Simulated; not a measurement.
This script for vertical energies of changing the electron count of C2H4AlNSe, SMILES C1=[N][AlH][CH2][Se]1 with the Python package of the program (0.2.0) holds a mistake.

The script reads `c2h4alnse.xyz`:
```text
9

C     0.50590    1.53900   -0.58000
N     1.40660    0.87970   -0.09400
Al    0.79950   -0.70660    0.67100
C    -0.94820   -0.80430    0.12770
Se   -1.40590    1.01550   -0.43980
H     0.68580    2.52960   -1.10180
H     1.81330   -1.90620    1.13340
H    -1.08900   -1.48340   -0.74110
H    -1.67960   -1.10960    1.00770
```

`run_ip.py`:
```python
# -*- coding: utf-8 -*-
"""Removing and adding an electron on C2H4AlNSe at fixed geometry."""

import dft as az

BASIS = "def2-SVPD"
FUNCTIONAL = "cam_b3lyp"


def energy(molecule, charge=0, unpaired=0):
    calc = molecule.calculation().basis(gaussian=BASIS).functional(FUNCTIONAL)
    if charge:
        calc = calc.charge(charge)
    if unpaired:
        calc = calc.spin("collinear", total=unpaired)
    report = calc.run().report()
    if report["published_state_doubts"]:
        print("  doubts:", report["published_state_doubts"])
    return report["free_energy_ev"]

c2h4alnse = az.Crystal.molecule_from_extxyz("c2h4alnse.xyz")

# total-energy differences at one geometry
parent = energy(c2h4alnse, 0, 0)
cation = energy(c2h4alnse, 1, 1)
print(f"E(N)   = {parent:.5f} eV")
print(f"E(N-1) = {cation:.5f} eV  (1 unpaired)")
print(f"vertical ionisation energy {cation - parent:.3f} eV")
anion = energy(c2h4alnse, -1, 1)
print(f"E(N+1) = {anion:.5f} eV  (1 unpaired)")
print(f"vertical electron affinity {parent - anion:.3f} eV" + ("" if anion < parent else " (unbound in this basis)"))
print(f"fundamental gap IP - EA = {cation + anion - 2 * parent:.3f} eV")
```

```console
$ python run_ip.py
Traceback (most recent call last):
  File "run_ip.py", line 24, in <module>
    parent = energy(c2h4alnse, 0, 0)
  File "run_ip.py", line 16, in energy
    report = calc.run().report()
TypeError: 'dict' object is not callable
$ echo $?
1
```

What is wrong, and how is it mended?

The fault: report is a dict, not a method. The change:

```diff
--- before
+++ after
@@ -15,3 +15,3 @@
         calc = calc.spin("collinear", total=unpaired)
-    report = calc.run().report()
+    report = calc.run().report
     if report["published_state_doubts"]:
```

After the fix:

```console
$ python run_ip.py
E(N)   = -75564.15827 eV
E(N-1) = -75555.59064 eV  (1 unpaired)
vertical ionisation energy 8.568 eV
E(N+1) = -75564.37680 eV  (1 unpaired)
vertical electron affinity 0.219 eV
fundamental gap IP - EA = 8.349 eV
```

Caveats:
- Total energies depend on the basis set; only differences at equal settings carry meaning.
- The geometry is a force-field or estimated start, not a minimum of this method, and the basis set is short of its limit. All parts are taken at fixed geometry, without zero-point energy. At an unrelaxed start these energies can be a whole eV from those at the minimum, and a small affinity can change sign.
- The whole script took 78 s on 1 thread of Arm Neoverse V2, on a shared host, peak memory 1.1 GiB.
